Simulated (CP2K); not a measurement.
**MNDO run of SiHCl3 (SMILES [H][Si](Cl)(Cl)Cl)**

Aim: the vertical electron affinity of SiHCl3 at MNDO, from 2 runs. 

Program for the calculation: CP2K 2026.2.

1 further run of the same task is left out (set aside as unsound or not needed).

### Step 1. Starting point

The species is SiHCl3 (5 atoms), meant as a singlet with charge 0. SMILES: `[H][Si](Cl)(Cl)Cl`. Geometry: relaxed at GFN2-xTB.

Bond lengths: Si1–Cl3 2.010 Å, Si1–Cl4 2.010 Å, Si1–Cl5 2.010 Å, Si1–H2 1.451 Å. Angles: Cl3–Si1–Cl4 109.7°, Cl3–Si1–Cl5 109.5°, Cl4–Si1–Cl5 109.7°, H2–Si1–Cl3 109.3°, H2–Si1–Cl4 109.4°, H2–Si1–Cl5 109.3°.

### Step 2. Energy and gradient at MNDO

File calc.inp:

```
&GLOBAL
  PROJECT calc
  RUN_TYPE ENERGY_FORCE
  PRINT_LEVEL MEDIUM
&END GLOBAL

&FORCE_EVAL
  METHOD QS
  &DFT
    ! Quickstep
    &QS
      METHOD MNDO
      EPS_DEFAULT 1.0E-10
      &SE
        &COULOMB
          CUTOFF [angstrom] 50
          RC_RANGE [angstrom] 0
        &END COULOMB
        &EXCHANGE
          CUTOFF [angstrom] 50
          RC_RANGE [angstrom] 0
        &END EXCHANGE
      &END SE
    &END QS
    ! isolated system
    &POISSON
      PERIODIC NONE
      POISSON_SOLVER ANALYTIC
    &END POISSON
    ! self-consistent field
    &SCF
      SCF_GUESS ATOMIC
      EPS_SCF 1.0E-06
      MAX_SCF 50
      &OT
        MINIMIZER CG
        PRECONDITIONER FULL_ALL
      &END OT
      &OUTER_SCF
        EPS_SCF 1.0E-06
        MAX_SCF 10
      &END OUTER_SCF
    &END SCF
    ! extra output
    &PRINT
      &MOMENTS
        PERIODIC F
        REFERENCE COM
        MAX_MOMENT 1
      &END MOMENTS
      &MO_CUBES
        NLUMO 3
        NHOMO -1
        WRITE_CUBE F
      &END MO_CUBES
      &HIRSHFELD OFF
      &END HIRSHFELD
    &END PRINT
  &END DFT
  &SUBSYS
    ! box in angstrom
    &CELL
      ABC 12.8 13.3 12.1
      PERIODIC NONE
    &END CELL
    &COORD
      Si    -0.000330    -0.000420     0.108600
      H      0.008670    -0.016190     1.559030
      Cl     1.892710     0.009030    -0.565730
      Cl    -0.955250     1.647390    -0.534550
      Cl    -0.945810    -1.639810    -0.567350
    &END COORD
    &TOPOLOGY
      &CENTER_COORDINATES
      &END CENTER_COORDINATES
    &END TOPOLOGY
  &END SUBSYS
  &PRINT
    &FORCES ON
    &END FORCES
  &END PRINT
&END FORCE_EVAL
```

Launch:

```sh
$ OMP_NUM_THREADS=1 cp2k.psmp -i calc.inp > calc.out 2>&1
```

The log of the run:

```text
CP2K| version string:                                       CP2K version 2026.2
[...]
 GLOBAL| Method name                                                        CP2K
[...]
 GLOBAL| Run type                                                   ENERGY_FORCE
[...]
                             - Atoms:                                          5
[...]
                             - Spherical basis functions:                     17
[...]
 Number of electrons:                                                         26
[...]
     1 OT CG       0.15E+00    0.0     0.26888562       -40.9256878082 -4.09E+01
[...]
    31 OT CG       0.91E-01    0.0     0.00000068       -42.9851968318 -2.04E-11
  *** SCF run converged in    31 steps ***
  Core-core repulsion energy [eV]:                           1275.13007836051452
  Core Hamiltonian energy [eV]:                             -1980.50071477605775
  Two-electron integral energy [eV]:                         -928.63210944952152
  Electronic energy [eV]:                                   -2444.81676950081828
  Total energy [eV]:                                        -1169.68669114030399
  Atomic reference energy [eV]:                              1164.82966611307643
  Heat of formation [kcal/mol]:                              -112.00566683529937
[...]
 SE_DIPOLE| Moment [Debye]         -0.00133309       0.01446815      -2.11626858
 SE_DIPOLE| Derivative [a.u.]       0.00000000       0.00000000       0.00000000
 *** WARNING in qs_scf_post_se.F:140 :: Printing of MO cube files not ***
 *** implemented for Semi-Empirical method.                           ***
 ENERGY| Total FORCE_EVAL ( QS ) energy [hartree]            -42.985196831825547
 FORCES| Atomic forces [hartree/bohr]
 FORCES|   Atom     x               y               z               |f|
 FORCES|      1  3.08816512E-04 -4.93942774E-04  6.03993879E-02   6.04021970E-02
 FORCES|      2 -2.36234828E-04  3.47285776E-04 -2.56228469E-02   2.56262892E-02
 FORCES|      3  3.24732059E-02  2.49951044E-04 -1.18118702E-02   3.45556342E-02
 FORCES|      4 -1.62311550E-02  2.79117807E-02 -1.11400910E-02   3.41558124E-02
 FORCES|      5 -1.63146325E-02 -2.80150747E-02 -1.18245797E-02   3.45084386E-02
 FORCES| Sum    -4.16333634E-16  5.55111512E-16 -1.11022302E-16
 FORCES| Total atomic force                                       7.02715047E-16
[...]
```

Run time: 0.59 s. Hardware: 1 thread of Arm Neoverse V1, shared host.

### Step 3. The doublet anion

File job.inp:

```
&GLOBAL
  PROJECT_NAME job
  RUN_TYPE ENERGY_FORCE
  PRINT_LEVEL MEDIUM
&END GLOBAL
&FORCE_EVAL
  METHOD Quickstep
  &DFT
    CHARGE -1
    MULTIPLICITY 2
    UNRESTRICTED_KOHN_SHAM T
    &QS
      METHOD MNDO
      EPS_DEFAULT 1.0E-10
      &SE
        &COULOMB
          CUTOFF [angstrom] 50
          RC_RANGE [angstrom] 0
        &END COULOMB
        &EXCHANGE
          CUTOFF [angstrom] 50
          RC_RANGE [angstrom] 0
        &END EXCHANGE
      &END SE
    &END QS
    &POISSON
      PERIODIC NONE
      POISSON_SOLVER ANALYTIC
    &END POISSON
    &SCF
      SCF_GUESS ATOMIC
      EPS_SCF 1.0E-06
      MAX_SCF 40
      &OT ON
        MINIMIZER DIIS
        PRECONDITIONER FULL_ALL
      &END OT
      &OUTER_SCF
        EPS_SCF 1.0E-06
        MAX_SCF 5
      &END OUTER_SCF
    &END SCF
    &PRINT
      &MOMENTS
        PERIODIC F
        REFERENCE COM
        MAX_MOMENT 1
      &END MOMENTS
      &MO_CUBES
        NLUMO 1
        NHOMO -1
        WRITE_CUBE F
      &END MO_CUBES
      &HIRSHFELD OFF
      &END HIRSHFELD
    &END PRINT
  &END DFT
  &SUBSYS
    &CELL
      ABC [angstrom] 12.8 13.3 12.1
      PERIODIC NONE
    &END CELL
    &COORD
      Si    -0.000330    -0.000420     0.108600
      H      0.008670    -0.016190     1.559030
      Cl     1.892710     0.009030    -0.565730
      Cl    -0.955250     1.647390    -0.534550
      Cl    -0.945810    -1.639810    -0.567350
    &END COORD
    &TOPOLOGY
      &CENTER_COORDINATES
      &END CENTER_COORDINATES
    &END TOPOLOGY
  &END SUBSYS
  &PRINT
    &FORCES ON
    &END FORCES
  &END PRINT
&END FORCE_EVAL
```

Launch:

```sh
$ OMP_NUM_THREADS=1 cp2k.psmp -i job.inp -o job.out
```

The log of the run:

```text
CP2K| version string:                                       CP2K version 2026.2
[...]
 GLOBAL| Method name                                                        CP2K
[...]
 GLOBAL| Run type                                                   ENERGY_FORCE
[...]
                             - Atoms:                                          5
[...]
                             - Spherical basis functions:                     17
[...]
 Number of electrons:                                                         14
[...]
     1 OT DIIS     0.15E+00    0.0     0.11766830       -41.2644330692 -4.13E+01
[...]
     5 OT DIIS     0.15E+00    0.0     0.00000071       -43.0415342137 -8.05E-09
  *** SCF run converged in     5 steps ***
  Core-core repulsion energy [eV]:                           1275.13007836051452
  Core Hamiltonian energy [eV]:                             -2031.71290672851887
  Two-electron integral energy [eV]:                         -829.27376179305145
  Electronic energy [eV]:                                   -2446.34978762504488
  Total energy [eV]:                                        -1171.21970926453037
  Atomic reference energy [eV]:                              1164.82966611307643
  Heat of formation [kcal/mol]:                              -147.35790741714010
[...]
 SE_DIPOLE| Moment [Debye]         -0.02690973       0.03496768      -2.08838918
 SE_DIPOLE| Derivative [a.u.]       0.00000000       0.00000000       0.00000000
 *** WARNING in qs_scf_post_se.F:140 :: Printing of MO cube files not ***
 *** implemented for Semi-Empirical method.                           ***
 ENERGY| Total FORCE_EVAL ( QS ) energy [hartree]            -43.041534213886635
 FORCES| Atomic forces [hartree/bohr]
 FORCES|   Atom     x               y               z               |f|
 FORCES|      1 -4.16139094E-05 -1.48231259E-04  4.67578095E-02   4.67580630E-02
 FORCES|      2 -8.22330963E-05  1.84395270E-04 -1.89523370E-02   1.89534124E-02
 FORCES|      3  5.57462209E-02  1.72419230E-04 -9.59200355E-03   5.65656910E-02
 FORCES|      4 -2.78789430E-02  4.81008309E-02 -8.57790482E-03   5.62539407E-02
 FORCES|      5 -2.77434309E-02 -4.83094141E-02 -9.63556413E-03   5.65361967E-02
 FORCES| Sum     6.93889390E-17  2.77555756E-17  5.55111512E-17
 FORCES| Total atomic force                                       9.30950307E-17
[...]
```

It took 0.95 s on 1 thread of Arm Neoverse V1, shared host.

### Step 4. What came out

At MNDO:

| quantity | value |
| --- | --- |
| singlet SiHCl3: total energy | -42.98520 Eh |
| singlet SiHCl3: dipole moment | 2.12 D |
| singlet SiHCl3: heat of formation at this unrelaxed shape | -112.0 kcal/mol |
| singlet SiHCl3: largest force on an atom | 3.106 eV/Å |
| doublet anion: total energy | -43.04153 Eh |
| doublet anion: heat of formation at this unrelaxed shape | -147.4 kcal/mol |
| doublet anion: largest force on an atom | 2.909 eV/Å |
| vertical electron affinity (to the doublet anion) | 1.533 eV |

What this shows: At fixed nuclei the extra electron is bound by 1.53 eV (148 kJ/mol). The largest force (singlet SiHCl3) is 3.11 eV/Å: the shape isn't a stationary point for this species at this level. A minimal valence basis can't be trusted even for the sign of an electron affinity.
